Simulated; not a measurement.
# CrSi8Mo3: properties of a relaxed candidate, part 2 of 3

Aim: for this structure of CrSi8Mo3, see whether it has a gap, which orbitals make up the states near it and how charge is shared, tighten the relaxation and compute its phonons.

DFT PBE, scalar-relativistic, plane waves, PAW. The steps go on from the part before.

### 4 A stricter relaxation, on the response runs' mesh and smearing

File input.yaml:

```yaml
crystal:
  lattice:
    - [3.1880593549, 0.0, 0.0]
    - [0.0, 3.1880593549, 0.0]
    - [0.0, 0.0, 15.5774903678]
  atoms:
    - { symbol: Cr, position: [0.5, 0.5, 0.0] }
    - { symbol: Si, position: [0.0, 0.0, 0.416215244] }
    - { symbol: Si, position: [0.5, 0.5, 0.6700871224] }
    - { symbol: Si, position: [0.0, 0.0, 0.9220962948] }
    - { symbol: Si, position: [0.5, 0.5, 0.1613660842] }
    - { symbol: Si, position: [0.0, 0.0, 0.583784756] }
    - { symbol: Si, position: [0.5, 0.5, 0.8386339158] }
    - { symbol: Si, position: [0.0, 0.0, 0.0779037052] }
    - { symbol: Si, position: [0.5, 0.5, 0.3299128776] }
    - { symbol: Mo, position: [0.0, 0.0, 0.2464147552] }
    - { symbol: Mo, position: [0.5, 0.5, 0.5] }
    - { symbol: Mo, position: [0.0, 0.0, 0.7535852448] }
basis:
  ecutwfc: 420
kpoints:
  mp_grid: { grid: [12, 12, 4] }
hamiltonian:
  xc: pbe
scf:
  occupations: { method: fermi_dirac, width: 0.15 }
output:
  forces: true
  stress: true
  eigenvalues: true
relax:
  adjacent_minimum: "off"
  f_tol: 0.001
  max_steps: 60
  cell: { stress_tol: 0.01 }
```

On the command line:

```sh
dft run input.yaml --threads 4 --pin off --max-ram 8192MiB --backend cpu --events-out ev --progress --plain --runs-dir out
```

The log of the run:

```text
Warning: RAYON_NUM_THREADS=4 ignored (pool sized by the plan → 4); use --threads N
band count auto-derived: 57 (N_el = 88.0; filled up to band 44; 56 by the electrons, moments and atoms)
Engine: dft, aarch64-unknown-linux-gnu
Pseudopotentials: kind: paw
Pseudopotential: Cr, paw, valence charge 14, recommended cutoff 420 eV (normal), Cr.paw
Pseudopotential: Si, paw, valence charge 4, recommended cutoff 420 eV (normal), Si.paw
Pseudopotential: Mo, paw, valence charge 14, recommended cutoff 420 eV (normal), Mo.paw
Functional definition: PBE
  parameter kappa = 0.804
  parameter beta = 0.06672455060314922
  exchange = pbe_x(kappa = kappa, mu = beta*pi^2/3)
  correlation = pbe_c(beta = beta)
Crystal: 12 atoms, lattice volume = 158.325 Å³
Basis set: ecut = 420 eV, 3109 PW (Γ), exchange–correlation on 48×48×216 points (8 copies of the dense FFT grid, shifted against one another)
Bands: 57, of which v1, the nominal top of the filled ones, is band 44 counted from 1 (43 counted from 0)
Symmetry: 16 space group operations
Space group: P4/mmm (ITA 123), of the structure as read, at distance tolerance 5.4e-5 Å
k-points: 84 of 576
Non-local potential: Cr, projectors of the file, l = 0: 3, l = 1: 2, l = 2: 3, l = 3: 1
Non-local potential: Si, projectors of the file, l = 0: 2, l = 1: 2, l = 2: 2
Non-local potential: Mo, projectors of the file, l = 0: 3, l = 1: 2, l = 2: 2, l = 3: 1
PAW form: soft (Blöchl's): semilocal exchange-correlation on the pseudo side does not see the compensation charge
PAW one-centre angular grid: Cr, 590 points (default); XC on 64 Gauss nodes
PAW one-centre angular grid: Si, 110 points (default); XC on 64 Gauss nodes
PAW one-centre angular grid: Mo, 590 points (default); XC on 64 Gauss nodes
Initial density: superposition of atomic densities (neutral atoms: chi_scale 0, normalization atom), corrected by the library's trained network
Initial wavefunctions: pseudopotential atomic-orbital guess
Functional: x = pbe(κ = 0.804, μ = 0.2195149727645171), c = pbe(β = 0.06672455060314922)
SCF iter   1: F=—  HF=-23337.774656 eV  |F-HF|=—  |Δ(HF+E_count)|=         —  Δρ=5.05e-3  dr2=7.28e-2  ethr=1.77e-3  ⟨swp⟩=7.4  Hψ=20079  notcnv=0
preconditioner: auto → Kerker (q_TF=auto, 2.474 Å⁻¹)  [metal: Δε(μ)=0.050 eV  Ē_g=7.062 eV  σ=0.150 eV  W_gap=0.08  n_scr=40 (ndim 8)  ℏωp=22.1 eV  f_vac=0.000  D(μ)=1.65/eV (n_scr^D=6)]
SCF iter   2: F=—  HF=-23337.770769 eV  |F-HF|=—  |Δ(HF+E_count)|=   3.89e-3  Δρ=3.08e-3  dr2=4.25e-2  ethr=8.27e-5  ⟨swp⟩=1.0  Hψ=5547  notcnv=0
SCF iter   3: F=—  HF=-23337.767550 eV  |F-HF|=—  |Δ(HF+E_count)|=   3.22e-3  Δρ=1.09e-3  dr2=3.35e-3  ethr=4.83e-5  ⟨swp⟩=2.0  Hψ=6200  notcnv=0
SCF iter   4: F=—  HF=-23337.767289 eV  |F-HF|=—  |Δ(HF+E_count)|=   2.61e-4  Δρ=2.11e-4  dr2=1.73e-3  ethr=3.80e-6  ⟨swp⟩=2.0  Hψ=5325  notcnv=0
SCF iter   5: F=—  HF=-23337.767221 eV  |F-HF|=—  |Δ(HF+E_count)|=   6.83e-5  Δρ=9.52e-5  dr2=3.96e-4  ethr=1.96e-6  ⟨swp⟩=1.0  Hψ=4788  notcnv=0
SCF iter   6: F=—  HF=-23337.767201 eV  |F-HF|=—  |Δ(HF+E_count)|=   1.96e-5  Δρ=1.30e-4  dr2=1.05e-4  ethr=4.50e-7  ⟨swp⟩=1.3  Hψ=4844  notcnv=0
SCF iter   7: F=—  HF=-23337.767198 eV  |F-HF|=—  |Δ(HF+E_count)|=   3.48e-6  Δρ=1.79e-5  dr2=1.62e-6  ethr=1.19e-7  ⟨swp⟩=1.0  Hψ=4788  notcnv=0
SCF iter   8: F=—  HF=-23337.767286 eV  |F-HF|=—  |Δ(HF+E_count)|=   8.81e-5  Δρ=5.12e-6  dr2=1.75e-7  ethr=1.84e-9  ⟨swp⟩=2.1  Hψ=6976  notcnv=0
SCF iter   9: F=-23337.767286 eV  HF=-23337.767286 eV  |F-HF|=1.69e-8  |Δ(HF+E_count)|=   1.49e-8  Δρ=1.92e-6  dr2=1.72e-8  ethr=1.14e-10  ⟨swp⟩=6.5  Hψ=16682  notcnv=0
SCF 1 converged in 9 iterations: F = -23337.767286 eV  dr2 = 1.72e-8
relax step   1: F+E_penalty+E_count = -23337.76728603 eV  Δ(F+E_penalty+E_count) = +0.000e0 eV  max|allowed force component| = 2.018e-2 eV/Å  Δτ_max = 0.0000 Å  P = +0.158 GPa  Ω = 158.325 Å³  (9 SCF iters, dr2 threshold 1.00e-7 eV, accepted)
Crystal: 12 atoms, lattice volume = 158.451 Å³
Initial density: handed on by an earlier stage of this run
Initial wavefunctions: those handed on with the density
iter 1 solved again at ethr=2.82e-7 eV; its pass at ethr=3.10e-3 eV (dr2=2.48e-4 eV) is discarded
SCF iter   1: F=—  HF=-23337.767291 eV  |F-HF|=—  |Δ(HF+E_count)|=         —  Δρ=1.14e-4  dr2=2.56e-4  ethr=2.82e-7  ⟨swp⟩=2.3  Hψ=19772  notcnv=0
preconditioner: auto → Kerker (q_TF=auto, 2.474 Å⁻¹)  [metal: Δε(μ)=0.058 eV  Ē_g=7.046 eV  σ=0.150 eV  W_gap=0.10  n_scr=40 (ndim 8)  ℏωp=22.1 eV  f_vac=0.000  D(μ)=1.67/eV (n_scr^D=6)]
SCF iter   2: F=—  HF=-23337.767295 eV  |F-HF|=—  |Δ(HF+E_count)|=   3.54e-6  Δρ=6.92e-5  dr2=1.46e-4  ethr=2.82e-7  ⟨swp⟩=1.0  Hψ=4788  notcnv=0
SCF iter   3: F=—  HF=-23337.767366 eV  |F-HF|=—  |Δ(HF+E_count)|=   7.09e-5  Δρ=1.60e-5  dr2=1.19e-5  ethr=1.66e-7  ⟨swp⟩=1.0  Hψ=4788  notcnv=0
SCF iter   4: F=—  HF=-23337.767365 eV  |F-HF|=—  |Δ(HF+E_count)|=   6.60e-7  Δρ=9.63e-6  dr2=1.24e-6  ethr=1.35e-8  ⟨swp⟩=1.0  Hψ=4791  notcnv=0
iter 5 did not close the SCF: its close was put off for the readings that it lacked (scf_convergence_deferred on its scf_iter line)
SCF iter   5: F=-23337.767365 eV  HF=-23337.767365 eV  |F-HF|=3.21e-8  |Δ(HF+E_count)|=   7.07e-8  Δρ=4.50e-6  dr2=3.42e-8  ethr=1.41e-9  ⟨swp⟩=1.1  Hψ=4798  notcnv=0
SCF iter   6: F=-23337.767365 eV  HF=-23337.767365 eV  |F-HF|=5.61e-9  |Δ(HF+E_count)|=   5.96e-9  Δρ=1.53e-6  dr2=6.15e-9  ethr=3.89e-11  ⟨swp⟩=2.3  Hψ=14560  notcnv=0
SCF 2 converged in 6 iterations: F = -23337.767365 eV  dr2 = 6.15e-9
relax step   2: F+E_penalty+E_count = -23337.76736518 eV  Δ(F+E_penalty+E_count) = -7.915e-5 eV  max|allowed force component| = 9.433e-3 eV/Å  Δτ_max = 0.0011 Å  P = -0.021 GPa  Ω = 158.451 Å³  energy of the carried Pulay correction = -3.188e-5 eV  (6 SCF iters, dr2 threshold 1.89e-7 eV, accepted)
Crystal: 12 atoms, lattice volume = 158.439 Å³
iter 1 solved again at ethr=4.37e-9 eV; its pass at ethr=3.10e-3 eV (dr2=3.85e-6 eV) is discarded
SCF iter   1: F=—  HF=-23337.767286 eV  |F-HF|=—  |Δ(HF+E_count)|=         —  Δρ=3.35e-5  dr2=4.22e-6  ethr=4.37e-9  ⟨swp⟩=2.0  Hψ=20361  notcnv=0
SCF iter   2: F=—  HF=-23337.767375 eV  |F-HF|=—  |Δ(HF+E_count)|=   8.92e-5  Δρ=1.57e-5  dr2=1.39e-6  ethr=4.37e-9  ⟨swp⟩=1.8  Hψ=6078  notcnv=0
SCF iter   3: F=—  HF=-23337.767375 eV  |F-HF|=—  |Δ(HF+E_count)|=   1.86e-7  Δρ=4.01e-6  dr2=1.47e-7  ethr=1.58e-9  ⟨swp⟩=1.2  Hψ=4829  notcnv=0
SCF iter   4: F=—  HF=-23337.767375 eV  |F-HF|=—  |Δ(HF+E_count)|=   1.36e-8  Δρ=1.72e-6  dr2=3.53e-8  ethr=1.67e-10  ⟨swp⟩=1.8  Hψ=5056  notcnv=0
iter 5 did not close the SCF: its close was put off for the readings that it lacked (scf_convergence_deferred on its scf_iter line)
SCF iter   5: F=-23337.767375 eV  HF=-23337.767375 eV  |F-HF|=2.11e-9  |Δ(HF+E_count)|=   1.14e-9  Δρ=5.16e-7  dr2=2.28e-9  ethr=4.02e-11  ⟨swp⟩=1.0  Hψ=4791  notcnv=0
SCF iter   6: F=-23337.767375 eV  HF=-23337.767375 eV  |F-HF|=8.59e-10  |Δ(HF+E_count)|=  2.04e-10  Δρ=2.48e-7  dr2=8.57e-10  ethr=2.59e-12  ⟨swp⟩=2.0  Hψ=15214  notcnv=0
SCF 3 converged in 6 iterations: F = -23337.767375 eV  dr2 = 8.57e-10
relax step   3: F+E_penalty+E_count = -23337.76737488 eV  Δ(F+E_penalty+E_count) = -9.701e-6 eV  max|allowed force component| = 2.378e-3 eV/Å  Δτ_max = 0.0004 Å  P = -0.003 GPa  Ω = 158.439 Å³  energy of the carried Pulay correction = -2.878e-5 eV  (6 SCF iters, dr2 threshold 5.56e-9 eV, accepted)
Crystal: 12 atoms, lattice volume = 158.435 Å³
iter 1 solved again at ethr=4.54e-10 eV; its pass at ethr=3.10e-3 eV (dr2=4.00e-7 eV) is discarded
SCF iter   1: F=—  HF=-23337.767287 eV  |F-HF|=—  |Δ(HF+E_count)|=         —  Δρ=7.07e-6  dr2=4.95e-7  ethr=4.54e-10  ⟨swp⟩=2.7  Hψ=19584  notcnv=0
SCF iter   2: F=—  HF=-23337.767376 eV  |F-HF|=—  |Δ(HF+E_count)|=   8.96e-5  Δρ=3.60e-6  dr2=2.41e-7  ethr=4.54e-10  ⟨swp⟩=2.0  Hψ=6997  notcnv=0
SCF iter   3: F=—  HF=-23337.767376 eV  |F-HF|=—  |Δ(HF+E_count)|=   1.52e-8  Δρ=1.19e-6  dr2=4.43e-8  ethr=2.73e-10  ⟨swp⟩=1.0  Hψ=4789  notcnv=0
SCF iter   4: F=—  HF=-23337.767376 eV  |F-HF|=—  |Δ(HF+E_count)|=   2.26e-9  Δρ=7.64e-7  dr2=7.02e-9  ethr=5.04e-11  ⟨swp⟩=1.0  Hψ=4789  notcnv=0
iter 5 did not close the SCF: its close was put off for the readings that it lacked (scf_convergence_deferred on its scf_iter line)
SCF iter   5: F=-23337.767376 eV  HF=-23337.767376 eV  |F-HF|=1.75e-10  |Δ(HF+E_count)|=  1.64e-10  Δρ=3.37e-7  dr2=1.95e-10  ethr=7.98e-12  ⟨swp⟩=1.0  Hψ=4791  notcnv=0
SCF iter   6: F=-23337.767376 eV  HF=-23337.767376 eV  |F-HF|=3.64e-11  |Δ(HF+E_count)|=  3.64e-11  Δρ=1.26e-7  dr2=4.88e-11  ethr=1.00e-12  ⟨swp⟩=3.0  Hψ=14548  notcnv=0
SCF 4 converged in 6 iterations: F = -23337.767376 eV  dr2 = 4.88e-11
relax step   4: F+E_penalty+E_count = -23337.76737616 eV  Δ(F+E_penalty+E_count) = -1.274e-6 eV  max|allowed force component| = 2.520e-4 eV/Å  Δτ_max = 0.0001 Å  P = +0.001 GPa  Ω = 158.435 Å³  energy of the carried Pulay correction = -2.785e-5 eV  (6 SCF iters, dr2 threshold 3.53e-10 eV, accepted)
Initial wavefunctions: pseudopotential atomic-orbital guess (no wavefunctions were taken with the density)
iter 1 solved again at ethr=1.64e-6 eV; its pass at ethr=3.10e-3 eV (dr2=1.44e-3 eV) is discarded
SCF iter   1: F=—  HF=-23337.767308 eV  |F-HF|=—  |Δ(HF+E_count)|=         —  Δρ=3.80e-5  dr2=5.14e-8  ethr=1.64e-6  ⟨swp⟩=3.1  Hψ=31046  notcnv=0
eigensolver tolerance schedule: the retry pair's looser diagonalisation over-reported the residual by 28043.75 of it (diagonalisation noise at an unbounded share of the residual, at the tolerance the schedule requests for it); recorded, not acted on — ethr = c·dr2/N_el stays at c = 1.0e-1
SCF iter   2: F=—  HF=-23337.767401 eV  |F-HF|=—  |Δ(HF+E_count)|=   9.21e-5  Δρ=1.92e-5  dr2=1.29e-8  ethr=5.84e-11  ⟨swp⟩=2.9  Hψ=10262  notcnv=0
SCF iter   3: F=—  HF=-23337.767401 eV  |F-HF|=—  |Δ(HF+E_count)|=   8.77e-7  Δρ=2.12e-6  dr2=4.08e-10  ethr=1.47e-11  ⟨swp⟩=1.0  Hψ=4788  notcnv=0
SCF iter   4: F=—  HF=-23337.767401 eV  |F-HF|=—  |Δ(HF+E_count)|=   1.05e-8  Δρ=1.95e-7  dr2=3.92e-11  ethr=1.00e-12  ⟨swp⟩=1.1  Hψ=4798  notcnv=0
SCF iter   5: F=—  HF=-23337.767401 eV  |F-HF|=—  |Δ(HF+E_count)|=  1.46e-11  Δρ=7.03e-8  dr2=6.60e-12  ethr=1.00e-12  ⟨swp⟩=1.0  Hψ=4788  notcnv=0
iter 6 did not close the SCF: its close was put off for the readings that it lacked (scf_convergence_deferred on its scf_iter line)
SCF iter   6: F=-23337.767401 eV  HF=-23337.767401 eV  |F-HF|=3.64e-12  |Δ(HF+E_count)|=  3.64e-12  Δρ=1.63e-8  dr2=6.58e-13  ethr=1.00e-12  ⟨swp⟩=1.0  Hψ=4788  notcnv=0
iter 7 did not close the SCF: its close was put off for the readings that it lacked (scf_convergence_deferred on its scf_iter line)
SCF iter   7: F=-23337.767401 eV  HF=-23337.767401 eV  |F-HF|=0.00e0  |Δ(HF+E_count)|=  7.28e-12  Δρ=3.40e-9  dr2=1.07e-13  ethr=1.00e-12  ⟨swp⟩=1.0  Hψ=4788  notcnv=0
iter 8 did not close the SCF: its close was put off for the readings that it lacked (scf_convergence_deferred on its scf_iter line)
SCF iter   8: F=-23337.767401 eV  HF=-23337.767401 eV  |F-HF|=3.64e-12  |Δ(HF+E_count)|=    0.00e0  Δρ=1.65e-9  dr2=2.48e-14  ethr=1.00e-12  ⟨swp⟩=1.0  Hψ=4788  notcnv=0
iter 9 did not close the SCF: its close was put off for the readings that it lacked (scf_convergence_deferred on its scf_iter line)
SCF iter   9: F=-23337.767401 eV  HF=-23337.767401 eV  |F-HF|=0.00e0  |Δ(HF+E_count)|=  7.28e-12  Δρ=1.39e-9  dr2=1.90e-15  ethr=1.00e-12  ⟨swp⟩=1.0  Hψ=4788  notcnv=0
SCF iter  10: F=-23337.767401 eV  HF=-23337.767401 eV  |F-HF|=0.00e0  |Δ(HF+E_count)|=  3.64e-12  Δρ=2.44e-10  dr2=2.28e-16  ethr=1.00e-12  ⟨swp⟩=2.0  Hψ=10739  notcnv=0
SCF 5 converged in 10 iterations: F = -23337.767401 eV  dr2 = 2.28e-16
relax step   5: F+E_penalty+E_count = -23337.76740141 eV  Δ(F+E_penalty+E_count) = -2.525e-5 eV  max|allowed force component| = 2.542e-4 eV/Å  Δτ_max = 0.0000 Å  P = +0.001 GPa  Ω = 158.435 Å³  stress off target by 1.69e-3 GPa  SCF on the basis re-selected at this cell (its energy is not comparable with the rows above)  (10 SCF iters)
basis re-selected at this cell: Δ(F+E_penalty+E_count) = -2.525e-5 eV, ΔP = +0.000 GPa vs the last step (what re-selecting the basis moved, of the pressure what is left beyond the Pulay correction that the steps carried, after the strain that the cell walked since its last selection, with what the two solves' SCF thresholds leave and, on support functions, any second-order correction that the steps lacked; it is no measure of the basis error at this ecutwfc). This SCF's stress stands 1.69e-3 GPa from its target on what of the cell is left free (relax.cell.stress_tol is 1.00e-2 GPa) and its largest allowed force component is 2.54e-4 eV/Å (relax.f_tol is 1.00e-3 eV/Å): within both
SCF converged after 10 iterations
Free energy (F): -23337.767401 eV
Harris-Foulkes:  -23337.767401 eV  (|F-HF|=0.00e0)
Internal energy: -23337.627147 eV  (E = F + TS)
E sigma→0 (E₀):  -23337.697274 eV
Entropy (-TS):   -0.140254 eV (-11.688 meV/atom)
Fermi energy:    15.530980 eV
--- Per-component energies (eV) ---
  E_band       = -289.231149
  E_kinetic    = 2024.865473
  E_local      = -5264.482085  (includes V_loc(G=0)·N_el)
  E_nonlocal   = 706.415922
  E_hartree    = 2099.630643
  E_xc         = -1149.070687
  E_vxc        = -1263.086728  (∫ρ·V_xc dr)
  E_paw        = -14901.252083  (= ΣΔE_a)
  E_vpaw       = -692.205523  (= ΣTr[D̂ρ^β])
  E_aug_tail   = 0.000506  (compensation charges beyond the density's cutoff)
  E_ewald      = -6853.734836
  E_smearing   = -0.140254  (= −TS)
  E_closure    = 0.000000  (closes the sum)
  Σ components = -23337.767401   (vs F -23337.767401, Δ=0.00e0)
--- Forces (eV/Å), atoms counted from 1 ---
  atom   1  Cr     0.00000000     0.00000000     0.00000000
  atom   2  Si     0.00000000     0.00000000     0.00004713
  atom   3  Si     0.00000000     0.00000000     0.00000781
  atom   4  Si     0.00000000     0.00000000    -0.00003808
  atom   5  Si     0.00000000     0.00000000    -0.00025417
  atom   6  Si     0.00000000     0.00000000    -0.00004713
  atom   7  Si     0.00000000     0.00000000     0.00025417
  atom   8  Si     0.00000000     0.00000000     0.00003808
  atom   9  Si     0.00000000     0.00000000    -0.00000781
  atom  10  Mo     0.00000000     0.00000000     0.00009075
  atom  11  Mo     0.00000000     0.00000000     0.00000000
  atom  12  Mo     0.00000000     0.00000000    -0.00009075
  max |Σ_I F_I| component: 1.36e-20 eV/Å
--- Stress (GPa, compression-positive) ---
        0.001690       0.000000       0.000000
        0.000000       0.001690       0.000000
        0.000000       0.000000      -0.000792
  P = ⅓ Tr σ = 0.0009 GPa (0.009 kbar)
--- Band table (eV; the first three rows and the last of 84) ---
  k-point 0: bands = ["-55.9921", "-45.1638", "-45.1637", "-45.1634", "-27.4093", "-27.4093", "-27.2650", "-19.3448", "-19.3397", "-19.3266", "-19.2276", "-19.2276", "-19.2232", "-19.2232", "-19.2232", "-19.2232", "2.0316", "2.6549", "2.7240", "3.9015", "5.4594", "7.3720", "7.4081", "9.3652", "12.0970", "12.1502", "12.2674", "12.4120", "13.0664", "13.0664", "13.3529", "13.3541", "13.4127", "13.4898", "13.4898", "13.7337", "13.7337", "13.7521", "15.0315", "15.0315", "15.0485", "15.0485", "15.4360", "16.0159", "16.0718", "16.1079", "17.1242", "17.1242", "17.1309", "17.1309", "17.4927", "17.8572", "18.7141", "18.8452", "18.9195", "19.0921", "19.0921"]
  k-point 1: bands = ["-55.9921", "-45.1638", "-45.1637", "-45.1634", "-27.4093", "-27.4093", "-27.2650", "-19.3447", "-19.3397", "-19.3266", "-19.2276", "-19.2276", "-19.2232", "-19.2232", "-19.2232", "-19.2232", "2.0673", "2.4240", "3.0201", "3.7340", "5.6732", "6.7516", "8.0346", "9.1617", "12.1006", "12.2572", "12.3364", "12.4195", "13.0877", "13.0877", "13.1689", "13.3520", "13.3828", "13.3828", "13.4315", "13.7544", "13.9004", "13.9004", "14.6245", "14.6245", "15.4360", "15.5064", "15.5064", "16.0154", "16.0729", "16.1072", "16.5615", "16.5615", "17.5092", "17.7087", "17.7087", "18.1499", "18.2756", "18.8143", "18.8143", "18.9087", "19.3614"]
  k-point 2: bands = ["-55.9921", "-45.1638", "-45.1637", "-45.1634", "-27.4093", "-27.4093", "-27.2650", "-19.3448", "-19.3397", "-19.3266", "-19.2276", "-19.2276", "-19.2232", "-19.2232", "-19.2232", "-19.2232", "2.1313", "2.2836", "3.3718", "3.4018", "6.1538", "6.1621", "8.5571", "8.7585", "12.1044", "12.2473", "12.4263", "12.6922", "12.8239", "13.1187", "13.1187", "13.3019", "13.3019", "13.3510", "13.4441", "13.7498", "14.1139", "14.1139", "14.3489", "14.3489", "15.4360", "15.9679", "15.9679", "16.0150", "16.0664", "16.0664", "16.0742", "16.1064", "17.6680", "17.8724", "18.2809", "18.2809", "18.2919", "18.2919", "18.6671", "19.0271", "19.2017"]
  k-point 83: bands = ["-55.9845", "-45.1261", "-45.1261", "-45.1260", "-27.4585", "-27.4585", "-27.2532", "-19.4513", "-19.4513", "-19.4461", "-19.4461", "-19.4459", "-19.4459", "-19.2775", "-19.2775", "-19.2693", "6.5133", "6.5571", "6.5697", "6.9148", "8.9512", "8.9512", "9.2147", "9.2147", "9.4791", "9.4791", "9.7272", "9.7729", "9.8354", "9.8415", "9.8415", "9.8631", "11.9153", "12.1000", "12.1239", "12.2259", "12.6338", "12.6338", "13.2607", "13.2607", "13.7431", "13.7431", "14.2229", "14.2229", "16.3778", "16.4052", "16.6985", "16.7844", "17.2738", "17.9251", "17.9330", "17.9330", "18.2211", "18.3058", "18.3058", "18.3444", "18.9695"]
--- Relaxed structure (4 steps of the walk, 4 accepted, 1 SCFs on fresh bases) ---
  F+E_penalty+E_count = -23337.76740141 eV   max|allowed force component| = 2.542e-4 eV/Å   (the final SCF, on the basis selected at the relaxed cell)
  cell:  # Å, volume = 158.4354 Å³
    - [3.1884004605762146, 6.650200640096307e-36, 0.0]
    - [6.650200640096307e-36, 3.1884004605762146, 0.0]
    - [0.0, 0.0, 15.584988825220222]
  atoms:
    - { symbol: Cr, position: [0.49999999999999994, 0.49999999999999994, 3.6250295661881863e-23] }
    - { symbol: Si, position: [-9.010542151314714e-37, -9.125766475500325e-38, 0.4162000797160575] }
    - { symbol: Si, position: [0.49999999999999994, 0.49999999999999994, 0.6700552288088215] }
    - { symbol: Si, position: [1.5767296521558895e-36, 2.0740378353409824e-37, 0.9220509896522443] }
    - { symbol: Si, position: [0.49999999999999994, 0.49999999999999994, 0.1613042765037388] }
    - { symbol: Si, position: [-1.848659057233929e-36, -8.757048638106373e-38, 0.5837999202839426] }
    - { symbol: Si, position: [0.49999999999999994, 0.49999999999999994, 0.8386957234962613] }
    - { symbol: Si, position: [1.5767296521558895e-36, -4.415396102792581e-37, 0.07794901034775556] }
    - { symbol: Si, position: [0.49999999999999994, 0.49999999999999994, 0.3299447711911785] }
    - { symbol: Mo, position: [1.4610444306735367e-37, 8.941407556803348e-38, 0.24643680038099225] }
    - { symbol: Mo, position: [0.49999999999999994, 0.49999999999999994, 0.49999999999999994] }
    - { symbol: Mo, position: [1.3366021605530792e-38, -2.857563239803132e-38, 0.7535631996190075] }
```

Run time: 81 s. Hardware: 4 threads of Arm Neoverse V1, shared host; peak memory 0.96 GiB.

Relaxation path:

| step | E - E(step 1) (eV/cell) | largest force component (eV/Å) | pressure (GPa) | volume (Å³) |
| --- | --- | --- | --- | --- |
| 1 | 0.0000 | 0.0202 | 0.16 | 158.33 |
| 2 | -0.0001 | 0.0094 | -0.02 | 158.45 |
| 3 | -0.0001 | 0.0024 | 0.00 | 158.44 |
| 4 | -0.0001 | 0.0003 | 0.00 | 158.44 |
| 5 | -0.0001 | 0.0003 | 0.00 | 158.44 |

Step 1 is the start. Step 5 repeats the geometry before it on a plane-wave basis chosen anew for that cell, so its energy need not be comparable with the rows above.

|  | before | after | change |
| --- | --- | --- | --- |
| a (Å) | 3.188 | 3.188 | 0.0 % |
| b (Å) | 3.188 | 3.188 | 0.0 % |
| c (Å) | 15.577 | 15.585 | 0.0 % |
| volume (Å³/atom) | 13.19 | 13.20 | +0.1 % |
| shortest distance (Å) | 2.427 | 2.430 | +0.1 % |
| space group (0.01 Å) | P4/mmm | P4/mmm | same |

Forces and stress were held to the start's 16 operations: a distortion of lower symmetry was not tested.

[end of part 2 of 3]
